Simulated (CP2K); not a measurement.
**CH4F2NSi (SMILES [CH2][Si](N)(F)F) at AM1**

What is the energy difference between two shapes of CH4F2NSi at AM1? 

The calculation is run with CP2K 2026.2.

2 further runs of the same task are left out: 1 that didn't finish, 1 set aside as unsound or not needed.

## Step 1: The system as given

CH4F2NSi has 9 atoms, charge 0, and is taken as a doublet. As SMILES, `[CH2][Si](N)(F)F`. Geometry: relaxed at PBE0-D4/def2-TZVP. This is one conformer, not always the lowest.

Bond lengths: C1–Si2 1.823 Å, Si2–N3 1.687 Å, Si2–F4 1.594 Å, Si2–F5 1.591 Å, C1–H6 1.085 Å, C1–H7 1.085 Å, N3–H8 1.006 Å, N3–H9 1.007 Å. Some angles: C1–Si2–N3 112.1°, C1–Si2–F4 106.8°, C1–Si2–F5 113.0°, N3–Si2–F4 114.8°, N3–Si2–F5 105.9°, F4–Si2–F5 104.2°, Si2–C1–H6 122.3°, Si2–C1–H7 122.4°, Si2–N3–H8 121.7°, Si2–N3–H9 121.2°.

## Step 2: The energy at AM1

Contents of molecule.pdb:

```
HETATM    1 C    MOL A   1      -0.763   1.161  -0.667  1.00  0.00           C
HETATM    2 Si   MOL A   1       0.513  -0.063  -0.222  1.00  0.00          SI
HETATM    3 N    MOL A   1       0.041  -1.027   1.080  1.00  0.00           N
HETATM    4 F    MOL A   1       0.868  -0.865  -1.553  1.00  0.00           F
HETATM    5 F    MOL A   1       1.891   0.605   0.209  1.00  0.00           F
HETATM    6 H    MOL A   1      -1.341   1.694   0.080  1.00  0.00           H
HETATM    7 H    MOL A   1      -0.976   1.430  -1.696  1.00  0.00           H
HETATM    8 H    MOL A   1      -0.864  -1.466   1.113  1.00  0.00           H
HETATM    9 H    MOL A   1       0.720  -1.516   1.640  1.00  0.00           H
END
```

Contents of gas.inp:

```
&GLOBAL
   PROJECT_NAME gas
   RUN_TYPE ENERGY
   PRINT_LEVEL MEDIUM
&END GLOBAL
&FORCE_EVAL
   METHOD Quickstep
   &DFT
      MULTIPLICITY 2
      LSD T
      &QS
         METHOD AM1
         EPS_DEFAULT 1.0E-10
         &SE
            &COULOMB
               CUTOFF [angstrom] 50
               RC_RANGE [angstrom] 0
            &END COULOMB
            &EXCHANGE
               CUTOFF [angstrom] 50
               RC_RANGE [angstrom] 0
            &END EXCHANGE
         &END SE
      &END QS
      &POISSON
         PERIODIC NONE
         POISSON_SOLVER ANALYTIC
      &END POISSON
      &SCF
         SCF_GUESS ATOMIC
         EPS_SCF 1.0E-06
         MAX_SCF 150
         &DIAGONALIZATION
            ALGORITHM STANDARD
         &END DIAGONALIZATION
         &MIXING
            METHOD DIRECT_P_MIXING
            ALPHA 0.4
         &END MIXING
      &END SCF
      &PRINT
         &MOMENTS
            PERIODIC F
            REFERENCE COM
            MAX_MOMENT 1
         &END MOMENTS
         &MO ON
            ENERGIES T
            OCCUPATION_NUMBERS T
            NDIGITS 6
            &EACH
               QS_SCF 0
            &END EACH
            ADD_LAST NUMERIC
         &END MO
         &HIRSHFELD OFF
         &END HIRSHFELD
      &END PRINT
   &END DFT
   &SUBSYS
      &CELL
         ABC 13.2 13.2 13.3
         PERIODIC NONE
      &END CELL
      &TOPOLOGY
         COORD_FILE_NAME molecule.pdb
         COORD_FILE_FORMAT PDB
         CONN_FILE_FORMAT OFF
         &CENTER_COORDINATES
         &END CENTER_COORDINATES
      &END TOPOLOGY
   &END SUBSYS
&END FORCE_EVAL
```

Run with:

```bash
OMP_NUM_THREADS=1 cp2k.psmp gas.inp > gas.out
```

The log of the run:

```text
CP2K| version string:                                       CP2K version 2026.2
[...]
 GLOBAL| Method name                                                        CP2K
[...]
 GLOBAL| Run type                                                         ENERGY
[...]
                             - Atoms:                                          9
[...]
                             - Spherical basis functions:                     24
[...]
 Number of electrons:                                                         16
[...]
     1 P_Mix/Diag. 0.40E+00    0.0     0.39337200       -47.0285034532 -4.70E+01
[...]
    15 DIIS/Diag.  0.31E-06    0.0     0.00000057       -53.2266971153 -7.38E-11
  *** SCF run converged in    15 steps ***
  Core-core repulsion energy [eV]:                           2258.80430535470350
  Core Hamiltonian energy [eV]:                             -2449.98234245523190
  Two-electron integral energy [eV]:                        -2514.38809904193113
  Electronic energy [eV]:                                   -3707.17639197619746
  Total energy [eV]:                                        -1448.37208662149396
  Atomic reference energy [eV]:                              1440.07874371191383
  Heat of formation [kcal/mol]:                              -191.24904600533540
[...]
 SE_DIPOLE| Moment [Debye]          1.70061562       0.81731538      -0.92307568
 SE_DIPOLE| Derivative [a.u.]       0.00000000       0.00000000       0.00000000
 ENERGY| Total FORCE_EVAL ( QS ) energy [hartree]            -53.226697115314991
[...]
```

Wall time 0.32 s (1 thread of Arm Neoverse V1, shared host).

## Step 3: The distorted shape

Contents of molecule.pdb:

```
HETATM    1 C    MOL A   1      -0.795   1.155  -0.624  1.00  0.00           C
HETATM    2 Si   MOL A   1       0.554  -0.074  -0.088  1.00  0.00          SI
HETATM    3 N    MOL A   1       0.247  -1.069   1.087  1.00  0.00           N
HETATM    4 F    MOL A   1       0.907  -0.888  -1.598  1.00  0.00           F
HETATM    5 F    MOL A   1       1.911   0.726   0.252  1.00  0.00           F
HETATM    6 H    MOL A   1      -1.346   1.757  -0.158  1.00  0.00           H
HETATM    7 H    MOL A   1      -1.077   1.358  -1.660  1.00  0.00           H
HETATM    8 H    MOL A   1      -0.876  -1.650   1.122  1.00  0.00           H
HETATM    9 H    MOL A   1       0.716  -1.347   1.637  1.00  0.00           H
END
```

Contents of gas.inp:

```
&force_eval
    method Quickstep
    &dft
        multiplicity 2
        uks T
        ! Quickstep
        &qs
            method AM1
            eps_default 1.0E-10
            &se
                &coulomb
                    cutoff [angstrom] 50
                    rc_range [angstrom] 0
                &end coulomb
                &exchange
                    cutoff [angstrom] 50
                    rc_range [angstrom] 0
                &end exchange
            &end se
        &end qs
        &poisson
            periodic NONE
            poisson_solver ANALYTIC
        &end poisson
        ! SCF settings
        &scf
            scf_guess ATOMIC
            eps_scf 1.0E-06
            max_scf 150
            &diagonalization
                algorithm STANDARD
            &end diagonalization
            &mixing
                method DIRECT_P_MIXING
                alpha 0.4
            &end mixing
        &end scf
        &print
            &moments
                periodic F
                reference COM
                max_moment 1
            &end moments
            &mo ON
                energies T
                occupation_numbers T
                ndigits 6
                &each
                    qs_scf 0
                &end each
                add_last NUMERIC
            &end mo
            &hirshfeld OFF
            &end hirshfeld
        &end print
    &end dft
    ! structure
    &subsys
        &cell
            abc 13.3 13.4 13.3
            periodic NONE
        &end cell
        &topology
            coord_file_name molecule.pdb
            coord_file_format PDB
            conn_file_format OFF
            &center_coordinates
            &end center_coordinates
        &end topology
    &end subsys
&end force_eval

&global
    project_name gas
    run_type ENERGY
    print_level MEDIUM
&end global
```

Run with:

```bash
OMP_NUM_THREADS=1 cp2k.psmp -i gas.inp > gas.out 2>&1
```

The log of the run:

```text
CP2K| version string:                                       CP2K version 2026.2
[...]
 GLOBAL| Method name                                                        CP2K
[...]
 GLOBAL| Run type                                                         ENERGY
[...]
                             - Atoms:                                          9
[...]
                             - Spherical basis functions:                     24
[...]
 Number of electrons:                                                         16
[...]
     1 P_Mix/Diag. 0.40E+00    0.0     0.41809798       -46.9286472017 -4.69E+01
[...]
    16 DIIS/Diag.  0.22E-06    0.0     0.00000062       -53.0933158765 -2.02E-11
  *** SCF run converged in    16 steps ***
  Core-core repulsion energy [eV]:                           2230.24819475168033
  Core Hamiltonian energy [eV]:                             -2449.31256307199874
  Two-electron integral energy [eV]:                        -2451.35646042638973
  Electronic energy [eV]:                                   -3674.99079328519383
  Total energy [eV]:                                        -1444.74259853351282
  Atomic reference energy [eV]:                              1440.07874371191383
  Heat of formation [kcal/mol]:                              -107.55105571576566
[...]
 SE_DIPOLE| Moment [Debye]          2.46942897       1.03042606      -2.39639743
 SE_DIPOLE| Derivative [a.u.]       0.00000000       0.00000000       0.00000000
 ENERGY| Total FORCE_EVAL ( QS ) energy [hartree]            -53.093315876524869
[...]
```

It took 0.32 s on 1 thread of Arm Neoverse V1, shared host.

## Step 4: What came out

Level: AM1.

| quantity | value |
| --- | --- |
| first shape: total energy | -53.22670 Eh |
| first shape: dipole moment | 2.10 D |
| first shape: HOMO energy (highest over α and β) | -10.44 eV |
| first shape: heat of formation | -191.2 kcal/mol |
| distorted shape: total energy | -53.09332 Eh |
| distorted shape: dipole moment | 3.59 D |
| distorted shape: HOMO energy (highest over α and β) | -10.33 eV |
| distorted shape: heat of formation | -107.6 kcal/mol |
| energy change with the atoms displaced | 3.629 eV |

What this shows: With the atoms displaced the energy rises by 3.63 eV (84 kcal/mol). The first shape isn't relaxed at this level, so the change isn't measured from a minimum.
